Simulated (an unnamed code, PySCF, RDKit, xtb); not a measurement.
# CH6OSiTe: from the formula to a structure, part 2 of 2

Given the formula CH6OSiTe and nothing else, which arrangement of the atoms is the most stable in the gas at 200 K, and what are its properties?

xtb, the unnamed code and PySCF; isolated molecules. The steps go on from the part before.

## Step 10: c704a at MP2/def2-TZVPP

Contents of input.yaml:

```yaml
crystal:
  periodic: [false, false, false]
  atoms:
    - {symbol: C, position_ang: [0.378554, 1.771513, -1.415992]}
    - {symbol: O, position_ang: [0.191979, 0.582780, 1.158632]}
    - {symbol: Si, position_ang: [1.065870, 0.456246, -0.274806]}
    - {symbol: Te, position_ang: [0.808225, -1.838012, -1.340940]}
    - {symbol: H, position_ang: [0.417689, 2.760756, -0.915287]}
    - {symbol: H, position_ang: [-0.678390, 1.558709, -1.672861]}
    - {symbol: H, position_ang: [0.967262, 1.821761, -2.352861]}
    - {symbol: H, position_ang: [2.545754, 0.622745, -0.045010]}
    - {symbol: H, position_ang: [0.285002, -0.184144, 1.751388]}
    - {symbol: H, position_ang: [2.313533, -2.297193, -0.751357]}
basis:
  gaussian: {orbitals: def2-TZVPP}
correlation: {method: mp2, frozen_orbitals: {Te: 4, C: 1, Si: 5, O: 1, H: 0}}
```

Command:

```console
$ dft run input.yaml --threads 2 --pin off --max-ram 4350MiB --events-out events.jsonl --progress --plain --runs-dir runs
```

Standard output:

```text
Warning: RAYON_NUM_THREADS=2 ignored (pool sized by the plan → 2); use --threads N
Functional definition: HF
  name "HF"
  exchange = exact_x
  correlation = 0
1560 factors; integrals over basis functions are off by at most 1.1e-3 eV
mean field evaluation 1: about -18290.0757 eV, gradient 4.2e1 eV
mean field evaluation 2: about -18290.3065 eV, gradient 4.2e1 eV
mean field evaluation 4: about -18294.1314 eV, gradient 4.0e0 eV
mean field evaluation 8: about -18294.2024 eV, gradient 2.6e-1 eV
mean field evaluation 16: about -18294.2029 eV, gradient 1.3e-6 eV
mean field -18294.20290319 eV, -672.2995564360 hartree, gradient 1.3e-6 eV, S^2 0.000000; 0 other end points of the search recorded, 0 dependent functions left out
11 core orbitals not correlated: weight in the atoms' cores, before any rotation towards them, 1.000 or more for the frozen orbitals, at most 0.000 for the correlated occupied ones
reference -18294.20290319 eV, -672.2995564360 hartree; 18, 18 occupied and 209, 209 virtual orbitals, 1560 factors
second order -27.57411679 eV of doubles, -0.00000000 eV of singles
Total energy: -18321.77701998 eV, -673.3128865377 hartree
```

Wall time 14 s (2 threads of Intel Xeon at 2.50GHz (Skylake/Cascade Lake), shared host); peak memory 0.59 GiB.

## Step 11: c475a at CCSD(T)/def2-SVP

Contents of input.yaml:

```yaml
crystal:
  periodic: [false, false, false]
  atoms:
    - {symbol: C, position_ang: [-3.421196, 1.322836, 0.481846]}
    - {symbol: O, position_ang: [-2.027760, -0.299502, -1.583332]}
    - {symbol: Si, position_ang: [-2.170978, 1.242352, -0.922024]}
    - {symbol: Te, position_ang: [0.066005, 2.098453, -0.072992]}
    - {symbol: H, position_ang: [-3.557969, 2.370175, 0.818161]}
    - {symbol: H, position_ang: [-4.399022, 0.930809, 0.133082]}
    - {symbol: H, position_ang: [-3.094476, 0.716551, 1.350584]}
    - {symbol: H, position_ang: [-2.576780, 2.120460, -2.067059]}
    - {symbol: H, position_ang: [-1.396808, -0.875223, -1.115865]}
    - {symbol: H, position_ang: [-0.357878, 1.675208, 1.499357]}
basis:
  gaussian:
    orbitals: def2-SVP
correlation:
  method: ccsd_t
  frozen_orbitals: {Te: 4, C: 1, Si: 5, O: 1, H: 0}
```

Command:

```console
$ dft run input.yaml --threads 2 --pin off --max-ram 4350MiB --events-out events.jsonl --progress --plain --runs-dir runs
```

Standard output, shortened:

```text
Warning: RAYON_NUM_THREADS=2 ignored (pool sized by the plan → 2); use --threads N
[... 2 set-up lines as earlier in the session ...]
[...]
1087 factors; integrals over basis functions are off by at most 1.1e-3 eV
[...]
mean field -18287.06654899 eV, -672.0373002565 hartree, gradient 1.6e-6 eV, S^2 0.000000; 0 other end points of the search recorded, 0 dependent functions left out
11 core orbitals not correlated: weight in the atoms' cores, before any rotation towards them, 1.000 or more for the frozen orbitals, at most 0.000 for the correlated occupied ones
reference -18287.06654899 eV, -672.0373002565 hartree; 18, 18 occupied and 73, 73 virtual orbitals, 1087 factors
second order -15.08378741 eV of doubles, -0.00000000 eV of singles
cycle   1  -15.83974173 eV  change   -7.6e-1 eV  update   9.3e-2
[...]
cycle   9  -16.34578383 eV  change   -8.3e-6 eV  update   1.9e-5
perturbative correction -0.43156915 eV, -0.0158598739 hartree
Total energy: -18303.84390197 eV, -672.6538566065 hartree
```

Wall time 19 s (2 threads of Intel Xeon at 2.50GHz (Skylake/Cascade Lake), shared host).

## Step 12: Free energies and the winner

Energies in kcal/mol from c704a; G adds the thermal terms to the CCSD(T)/def2-SVP + MP2/def2-TZVPP - MP2/def2-SVP energy. The columns left of the relaxed level are at the tight-binding geometries.

```
label           SMILES     spin  GFN2-xTB  HF/STO-3G  r2SCAN-D4/def2-SVP  PBE-D3(BJ)/def2-SVP  HF/def2-SVP  MP2/def2-SVP  CCSD(T)/def2-SVP + MP2/def2-TZVPP - MP2/def2-SVP     G  share at equilibrium     T1
c704a  C[Si@H](O)[TeH]  singlet       0.0        0.0                 0.0                  0.0          0.0           0.0                                               0.0   0.0                56.6 %  0.010
c475a  C[Si@H](O)[TeH]  singlet       1.4       -1.5                -1.7                  0.4          0.6           0.5                                               0.3   0.1                43.4 %  0.010
c423a     C[Te][SiH2]O  singlet       1.9        6.9                10.0                 11.2         12.7          11.7                                              10.7  11.8               < 0.1 %  0.010
```

Bond lengths: C1–Si3 1.872 Å, O2–Si3 1.684 Å, Si3–Te4 2.543 Å, C1–H5 1.109 Å, C1–H6 1.108 Å, C1–H7 1.108 Å, Si3–H8 1.507 Å, O2–H9 0.974 Å, Te4–H10 1.681 Å. Some angles: C1–Si3–O2 106.0°, C1–Si3–Te4 109.9°, O2–Si3–Te4 111.8°, C1–Si3–H8 112.1°, O2–Si3–H8 111.8°, Te4–Si3–H8 105.3°, Si3–C1–H5 109.8°, Si3–C1–H6 110.9°, Si3–C1–H7 110.6°, Si3–O2–H9 114.2°.

```xyz
10

C     0.3786    1.7715   -1.4160
O     0.1920    0.5828    1.1586
Si    1.0659    0.4562   -0.2748
Te    0.8082   -1.8380   -1.3409
H     0.4177    2.7608   -0.9153
H    -0.6784    1.5587   -1.6729
H     0.9673    1.8218   -2.3529
H     2.5458    0.6227   -0.0450
H     0.2850   -0.1841    1.7514
H     2.3135   -2.2972   -0.7514
```

## Step 13: Density, orbitals and dipole (PBE0/def2-TZVPD)

Contents of input.yaml:

```yaml
crystal:
  periodic: [false, false, false]
  atoms:
    - symbol: C
      position_ang: [0.378554, 1.771513, -1.415992]
    - symbol: O
      position_ang: [0.191979, 0.582780, 1.158632]
    - symbol: Si
      position_ang: [1.065870, 0.456246, -0.274806]
    - symbol: Te
      position_ang: [0.808225, -1.838012, -1.340940]
    - symbol: H
      position_ang: [0.417689, 2.760756, -0.915287]
    - symbol: H
      position_ang: [-0.678390, 1.558709, -1.672861]
    - symbol: H
      position_ang: [0.967262, 1.821761, -2.352861]
    - symbol: H
      position_ang: [2.545754, 0.622745, -0.045010]
    - symbol: H
      position_ang: [0.285002, -0.184144, 1.751388]
    - symbol: H
      position_ang: [2.313533, -2.297193, -0.751357]
basis:
  gaussian:
    orbitals: def2-TZVPD
hamiltonian:
  xc: {name: PBE0}
output:
  forces: true
  orbitals: {seedname: orbitals}
```

Command:

```console
$ dft run input.yaml --threads 2 --pin off --max-ram 4350MiB --events-out events.jsonl --progress --plain --runs-dir runs
```

Standard output, shortened:

```text
Warning: RAYON_NUM_THREADS=2 ignored (pool sized by the plan → 2); use --threads N
Functional definition: PBE0
  name "PBE0"
[...]
1437 factors; their error is unknown
[...]
mean field -18350.06519455 eV, -674.3524577786 hartree, gradient 4.6e-5 eV, S^2 0.000000; 0 other end points of the search recorded, 0 dependent functions left out
[...]
reference -18350.06524013 eV, -674.3524594537 hartree; 29, 29 occupied and 204, 204 virtual orbitals, 1437 factors
Total energy: -18350.06524013 eV, -674.3524594537 hartree
Atom 0 at     0.378554     1.771513    -1.415992 Å, force    -0.091425     0.161204    -0.081904 eV/Å
Atom 1 at     0.191979     0.582780     1.158632 Å, force     0.626249    -0.658119    -0.387350 eV/Å
Atom 2 at     1.065870     0.456246    -0.274806 Å, force    -0.330485     0.105738     0.373739 eV/Å
Atom 3 at     0.808225    -1.838012    -1.340940 Å, force     0.388959     0.163642     0.297512 eV/Å
Atom 4 at     0.417689     2.760756    -0.915287 Å, force    -0.014543    -0.458094    -0.238519 eV/Å
Atom 5 at    -0.678390     1.558709    -1.672861 Å, force     0.501500     0.099703     0.116747 eV/Å
Atom 6 at     0.967262     1.821761    -2.352861 Å, force    -0.276326    -0.026115     0.444867 eV/Å
Atom 7 at     2.545754     0.622745    -0.045010 Å, force    -0.357842    -0.042302     0.001605 eV/Å
Atom 8 at     0.285002    -0.184144     1.751388 Å, force    -0.097585     0.557249    -0.387173 eV/Å
Atom 9 at     2.313533    -2.297193    -0.751357 Å, force    -0.348502     0.097093    -0.139523 eV/Å
Dipole moment:     0.078455     0.055441     0.028649 e Å
```

Wall time 17 s (2 threads of Intel Xeon at 2.50GHz (Skylake/Cascade Lake), shared host); peak memory 0.69 GiB.

## Step 14: Frequencies after a tight-binding relaxation (GFN2-xTB)

Contents of start.xyz:

```xyz
10
c704a
C      0.378554     1.771513    -1.415992
O      0.191979     0.582780     1.158632
Si     1.065870     0.456246    -0.274806
Te     0.808225    -1.838012    -1.340940
H      0.417689     2.760756    -0.915287
H     -0.678390     1.558709    -1.672861
H      0.967262     1.821761    -2.352861
H      2.545754     0.622745    -0.045010
H      0.285002    -0.184144     1.751388
H      2.313533    -2.297193    -0.751357
```

Command:

```console
$ xtb start.xyz --gfn 2 --ohess tight
```

Standard output, shortened:

```text
* xtb version 6.7.1
[...]
          :  # basis functions                  34          :
[...]
          :  # electrons                        26          :
[...]
          :  Hamiltonian                  GFN2-xTB          :
[...]
          :  net charge                          0          :
          :  unpaired electrons                  0          :
[...]
   *** convergence criteria satisfied after 14 iterations ***
[...]
   *** GEOMETRY OPTIMIZATION CONVERGED AFTER 33 ITERATIONS ***
[...]
   *** convergence criteria satisfied after 3 iterations ***
[...]
         ::                     SUMMARY                     ::
         :::::::::::::::::::::::::::::::::::::::::::::::::::::
         :: total energy             -14.133070601328 Eh    ::
         :: gradient norm              0.000338923517 Eh/a0 ::
         :: HOMO-LUMO gap              4.317272399973 eV    ::
         ::.................................................::
         :: SCC energy               -14.249956107392 Eh    ::
         :: -> isotropic ES            0.037181196878 Eh    ::
         :: -> anisotropic ES          0.001712861369 Eh    ::
         :: -> anisotropic XC         -0.001157394907 Eh    ::
         :: -> dispersion             -0.006627130150 Eh    ::
         :: repulsion energy           0.116885506064 Eh    ::
         :: add. restraining           0.000000000000 Eh    ::
         :: total charge              -0.000000000000 e     ::
         :::::::::::::::::::::::::::::::::::::::::::::::::::::
[...]
        13        2.0000           -0.3421598              -9.3106 (HOMO)
        14                         -0.1835030              -4.9934 (LUMO)
[...]
molecular dipole:
                 x           y           z       tot (Debye)
 q only:        0.228      -0.433       0.260
   full:        0.028       0.157       0.381       1.051
molecular quadrupole (traceless):
[...]
          | TOTAL ENERGY              -14.133070601331 Eh   |
          | TOTAL ENTHALPY            -14.059218876681 Eh   |
          | TOTAL FREE ENERGY         -14.101757018062 Eh   |
          | GRADIENT NORM               0.000338963733 Eh/α |
[...]
```

## Step 15: Electronic excitations (TD-CAM-B3LYP/def2-SVPD)

An in-house driver calls PySCF's response routines at TD-CAM-B3LYP/def2-SVPD; it has no typed input.

Standard output:

```text
coarse grid: 39632 points
cycle   1  E = -672.6705609903  dE = -2.655e+01  |g| = 2.701e+00  |ddm| = 1.086e+01
cycle   2  E = -671.8826514164  dE =  7.879e-01  |g| = 2.642e+00  |ddm| = 2.335e+01
cycle   3  E = -674.1826384279  dE = -2.300e+00  |g| = 4.970e-01  |ddm| = 2.167e+01
cycle   4  E = -674.2799030184  dE = -9.726e-02  |g| = 2.879e-01  |ddm| = 1.351e+00
cycle   5  E = -674.2988058109  dE = -1.890e-02  |g| = 1.015e-01  |ddm| = 4.200e-01
cycle   6  E = -674.3007986980  dE = -1.993e-03  |g| = 2.627e-02  |ddm| = 1.221e-01
cycle   7  E = -674.3009806914  dE = -1.820e-04  |g| = 6.387e-03  |ddm| = 4.356e-02
cycle   8  E = -674.3009992714  dE = -1.858e-05  |g| = 1.897e-03  |ddm| = 1.601e-02
cycle   9  E = -674.3010009005  dE = -1.629e-06  |g| = 5.892e-04  |ddm| = 4.435e-03
final grid: 80624 points
cycle  10  E = -674.3009566426  dE = -1.628e-07  |g| = 4.855e-04  |ddm| = 2.545e-03
cycle  11  E = -674.3009566682  dE = -2.565e-08  |g| = 4.614e-04  |ddm| = 1.223e-03
cycle  12  E = -674.3009567268  dE = -5.858e-08  |g| = 5.326e-05  |ddm| = 5.409e-04
cycle  13  E = -674.3009567280  dE = -1.175e-09  |g| = 3.142e-05  |ddm| = 1.161e-04
cycle  14  E = -674.3009567285  dE = -5.166e-10  |g| = 7.630e-06  |ddm| = 9.952e-05
converged SCF energy = -674.3009567285

Static polarisability (au): isotropic 88.440, principal 76.591 82.339 106.390

Singlet excitations
state   eV       nm        f      main configurations
  1   4.2104    294.5   0.00073   H->L 0.94
  2   5.1552    240.5   0.03766   H->L+1 0.91
  3   5.8944    210.3   0.01123   H->L+2 0.46, H-1->L 0.39, H->L+5 0.09
  4   6.1805    200.6   0.03198   H-1->L 0.48, H->L+2 0.32, H-1->L+1 0.09
  5   6.4684    191.7   0.00254   H->L+3 0.95
  6   6.6070    187.7   0.09981   H->L+4 0.39, H->L+5 0.36
  7   6.6382    186.8   0.06462   H->L+7 0.70
  8   6.7921    182.5   0.05088   H->L+4 0.43, H->L+5 0.37

Triplet excitations (Tamm-Dancoff, eV): 3.8027 4.7267 5.2477
```

The roots found:

```csv
excited state,energy (eV),strength
1,4.210,0.0007
2,5.155,0.0377
3,5.894,0.0112
4,6.181,0.0320
5,6.468,0.0025
6,6.607,0.0998
7,6.638,0.0646
8,6.792,0.0509
```

## Step 16: The cation at the same geometry (PBE0/def2-TZVPD)

Contents of input.yaml:

```yaml
crystal:
  periodic: [false, false, false]
  atoms:
    - {symbol: C, position_ang: [0.378554, 1.771513, -1.415992]}
    - {symbol: O, position_ang: [0.191979, 0.582780, 1.158632]}
    - {symbol: Si, position_ang: [1.065870, 0.456246, -0.274806]}
    - {symbol: Te, position_ang: [0.808225, -1.838012, -1.340940]}
    - {symbol: H, position_ang: [0.417689, 2.760756, -0.915287]}
    - {symbol: H, position_ang: [-0.678390, 1.558709, -1.672861]}
    - {symbol: H, position_ang: [0.967262, 1.821761, -2.352861]}
    - {symbol: H, position_ang: [2.545754, 0.622745, -0.045010]}
    - {symbol: H, position_ang: [0.285002, -0.184144, 1.751388]}
    - {symbol: H, position_ang: [2.313533, -2.297193, -0.751357]}
basis:
  gaussian:
    orbitals: def2-TZVPD
total_charge: 1
magnetization:
  spin_polarized: true
  initial_magnetization: 1
hamiltonian:
  xc: pbe0
```

Command:

```console
$ dft run input.yaml --threads 2 --pin off --max-ram 4350MiB --events-out events.jsonl --progress --plain --runs-dir runs
```

Standard output:

```text
Warning: RAYON_NUM_THREADS=2 ignored (pool sized by the plan → 2); use --threads N
[... 2 set-up lines as earlier in the session ...]
  parameter a = 0.25
  parameter kappa = 0.804
  parameter beta = 0.06672455060314922
  exchange = (1 - a)*pbe_x(kappa = kappa, mu = beta*pi^2/3) + a*exact_x
  correlation = pbe_c(beta = beta)
1437 factors; their error is unknown
mean field evaluation 1: about -18322.2660 eV, gradient 6.9e1 eV
mean field evaluation 2: about -18155.4968 eV, gradient 1.5e2 eV
mean field evaluation 4: about -18340.4767 eV, gradient 1.3e1 eV
mean field evaluation 8: about -18341.3732 eV, gradient 2.5e-1 eV
mean field evaluation 16: about -18341.5271 eV, gradient 8.1e-3 eV
mean field -18341.52713352 eV, -674.0386898232 hartree, gradient 2.5e-5 eV, S^2 0.754775; 2 other end points of the search recorded, 0 dependent functions left out
reference -18341.52717331 eV, -674.0386912855 hartree; 29, 28 occupied and 204, 205 virtual orbitals, 1437 factors
Total energy: -18341.52717331 eV, -674.0386912855 hartree
```

Run time: 31 s. Hardware: 2 threads of Intel Xeon at 2.50GHz (Skylake/Cascade Lake), shared host; peak memory 0.85 GiB.

Difference from the parent: 8.54 eV.

## Step 17: The anion at the same geometry (PBE0/def2-TZVPD)

input.yaml, as its differences from that of step 16:

```diff
@@ -14,9 +14,6 @@
 basis:
-  gaussian:
-    orbitals: def2-TZVPD
-total_charge: 1
-magnetization:
-  spin_polarized: true
-  initial_magnetization: 1
-hamiltonian:
-  xc: pbe0
+  gaussian: {orbitals: def2-TZVPD}
+total_charge: -1
+magnetization: {spin_polarized: true, initial_magnetization: 1}
+hamiltonian: {xc: pbe0}
+scf: {lower_state_search: "off"}
```

Command:

```console
$ dft run input.yaml --threads 2 --pin off --max-ram 4350MiB --events-out events.jsonl --progress --plain --runs-dir runs
```

Standard output, shortened:

```text
Warning: RAYON_NUM_THREADS=2 ignored (pool sized by the plan → 2); use --threads N
[... 2 set-up lines as earlier in the session ...]
[...]
1437 factors; their error is unknown
[...]
mean field -18349.50864587 eV, -674.3320049920 hartree, gradient 9.3e-6 eV, S^2 0.752263; 0 other end points of the search recorded, 0 dependent functions left out
reference -18349.50869241 eV, -674.3320067022 hartree; 30, 29 occupied and 203, 204 virtual orbitals, 1437 factors
Total energy: -18349.50869241 eV, -674.3320067022 hartree
Checks for a lower state left out: stability, starts, cluster_reference, orbital_swaps, neighbouring_geometries, increment
```

Run time: 26 s. Hardware: 2 threads of Intel Xeon at 2.50GHz (Skylake/Cascade Lake), shared host; peak memory 0.77 GiB.

Parent less the species with the added electron: -0.56 eV. The extra electron isn't bound at this geometry, so the number measures the basis, not the molecule.

## Step 18: The triplet at the same geometry (PBE0/def2-TZVPD)

input.yaml, as its differences from that of step 17:

```diff
@@ -15,5 +15,3 @@
   gaussian: {orbitals: def2-TZVPD}
-total_charge: -1
-magnetization: {spin_polarized: true, initial_magnetization: 1}
-hamiltonian: {xc: pbe0}
-scf: {lower_state_search: "off"}
+hamiltonian: {xc: {name: PBE0}}
+magnetization: {spin_polarized: true, initial_magnetization: 2}
```

Command:

```console
$ dft run input.yaml --threads 2 --pin off --max-ram 4350MiB --events-out events.jsonl --progress --plain --runs-dir runs
```

Standard output, shortened:

```text
Warning: RAYON_NUM_THREADS=2 ignored (pool sized by the plan → 2); use --threads N
[... 7 set-up lines as earlier in the session ...]
1437 factors; their error is unknown
mean field evaluation 1: about -18333.8366 eV, gradient 5.2e1 eV
mean field evaluation 2: about -18262.1860 eV, gradient 1.2e2 eV
mean field evaluation 4: about -18345.2888 eV, gradient 1.2e1 eV
mean field evaluation 8: about -18346.0615 eV, gradient 2.9e-1 eV
mean field evaluation 16: about -18346.2235 eV, gradient 7.3e-3 eV
mean field evaluation 32: about -18346.0482 eV, gradient 1.1e0 eV
mean field -18346.22350135 eV, -674.2112781576 hartree, gradient 1.6e-5 eV, S^2 2.007171; 4 other end points of the search recorded, 0 dependent functions left out
reference -18346.22355801 eV, -674.2112802397 hartree; 30, 28 occupied and 203, 205 virtual orbitals, 1437 factors
Total energy: -18346.22355801 eV, -674.2112802397 hartree
```

Run time: 36 s. Hardware: 2 threads of Intel Xeon at 2.50GHz (Skylake/Cascade Lake), shared host; peak memory 0.85 GiB.

It lies 3.84 eV above the singlet.

## Step 19: Summary of results

What follows sums up all 2 parts.

```
                                                      quantity                                                                     value
                                        lowest structure found                                              C[Si@H](O)[TeH], singlet, C1
                                                 next finalist                        C[Si@H](O)[TeH], singlet, 0.1 kcal/mol higher in G
                     share at equilibrium, among the finalists                                                                    56.6 %
                                                        funnel  78 starts, 73 minima at GFN2-xTB, 18 screening runs, 4 relaxed, 3 ranked
harmonic wavenumbers, lowest and highest (PBE-D3(BJ)/def2-SVP)                                                          81 and 3754 cm⁻¹
                           rotational constants, same geometry                                             0.1929, 0.04454, 0.03882 cm⁻¹
                               dipole moment (PBE0/def2-TZVPD)                                                                    0.48 D
                                 HOMO energy (PBE0/def2-TZVPD)                                                                  -6.53 eV
                                 LUMO energy (PBE0/def2-TZVPD)                                                                  -0.82 eV
                               HOMO–LUMO gap (PBE0/def2-TZVPD)                                                                   5.70 eV
                    lowest excitation (TD-CAM-B3LYP/def2-SVPD)                                                       4.21 eV (f = 0.001)
                  strongest of the states computed, same level                                                       6.61 eV (f = 0.100)
           lowest triplet excitation, same level, Tamm-Dancoff                                                                   3.80 eV
                                    vertical ionisation energy                                                                   8.54 eV
                                    vertical electron affinity                        -0.56 eV (unbound: the value depends on the basis)
                                 vertical triplet less singlet                                                                  +3.84 eV
```

The search ends on `C[Si@H](O)[TeH]`. The next finalist is drawn with the same bonds. At 0.1 kcal/mol the two aren't resolved. HF/STO-3G, r2SCAN-D4/def2-SVP, PBE-D3(BJ)/def2-SVP, HF/def2-SVP and MP2/def2-SVP already put its bonding pattern lowest among the structures in one piece; GFN2-xTB favours the singlet CO[SiH2][TeH] (c337b, not a finalist). Spin-orbit coupling, which matters for elements this heavy, is left out. Lowest found is not proven lowest: the search is finite, and each finalist counts with one conformer. Patterns outside the rules of the enumeration were met only by chance.
